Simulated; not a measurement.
BH4NO, SMILES NBO: the interaction energy of a dimer with the counterpoise correction, run with the DFT code, driven from Python.

The script, `bh4no_dimer.py`:
```python
"""Interaction energy of two BH4NO molecules, with the counterpoise correction."""

import dft as az

FIRST = [
    ("N", (-0.7612, 0.1055, -0.7419)),
    ("B", (0.2251, 0.1598, 0.3572)),
    ("O", (1.0279, -1.0127, 0.5791)),
    ("H", (-1.4335, -0.5769, -0.5138)),
    ("H", (-1.3092, 1.0591, -0.7379)),
    ("H", (0.3667, 1.1388, 1.0326)),
    ("H", (1.8839, -0.8737, 0.0245)),
]
SECOND = [
    ("N", (3.0589, 1.4213, -1.6762)),
    ("B", (1.961, 0.83, -2.4691)),
    ("O", (2.1526, 0.7379, -3.8915)),
    ("H", (3.1531, 2.3644, -1.9432)),
    ("H", (2.7263, 1.4528, -0.6283)),
    ("H", (0.955, 0.4295, -1.957)),
    ("H", (2.5551, -0.1947, -4.059)),
]

def energy(atoms, ghosts=()):
    molecule = az.Crystal.molecule()
    for symbol, xyz in atoms:
        molecule = molecule.atom(symbol, xyz)
    calc = (
        molecule.calculation()
        .basis(gaussian="cc-pVDZ")
        .functional("r2scan")
    )
    deck = calc.input()
    if ghosts:
        deck = deck.set(az.key.basis.gaussian.ghost_atoms, [{"symbol": s, "position_ang": list(xyz)} for s, xyz in ghosts])
    return az.Session.from_dict(deck).plan().execute().report["free_energy_ev"]

# monomers in their own basis and in the basis of the dimer
both = energy(FIRST + SECOND)
alone = energy(FIRST) + energy(SECOND)
ghosted = energy(FIRST, SECOND) + energy(SECOND, FIRST)
print(f"dimer {both:.6f} eV")
print(f"interaction, uncorrected   {23.060548 * (both - alone):8.3f} kcal/mol")
print(f"interaction, counterpoise  {23.060548 * (both - ghosted):8.3f} kcal/mol")
print(f"basis-set superposition    {23.060548 * (alone - ghosted):8.3f} kcal/mol")
```

How large is the interaction at this pose, and how much of it is basis-set superposition?

Uncorrected it is 4.240 kcal/mol, with the counterpoise correction 5.610 kcal/mol; the difference, 1.370 kcal/mol, is the superposition error. In this basis both values are repulsive.

The output:

Output of `python bh4no_dimer.py`:
```text
dimer -8555.021068 eV
interaction, uncorrected      4.240 kcal/mol
interaction, counterpoise     5.610 kcal/mol
basis-set superposition       1.370 kcal/mol
```

Notes:
- Total energies depend on the basis set; only differences at equal settings carry meaning.
- The dimer is a generated trial pose of unrelaxed monomers, not a minimum, so the figure is no binding energy, and the basis set is small.
- This level lacks the dispersion part of the attraction (electrostatics and induction are there), which can decide the sign where the interaction is weak.
- The whole script took 23 s on 1 thread of Arm Neoverse V1, on a shared host, peak memory 0.24 GiB.
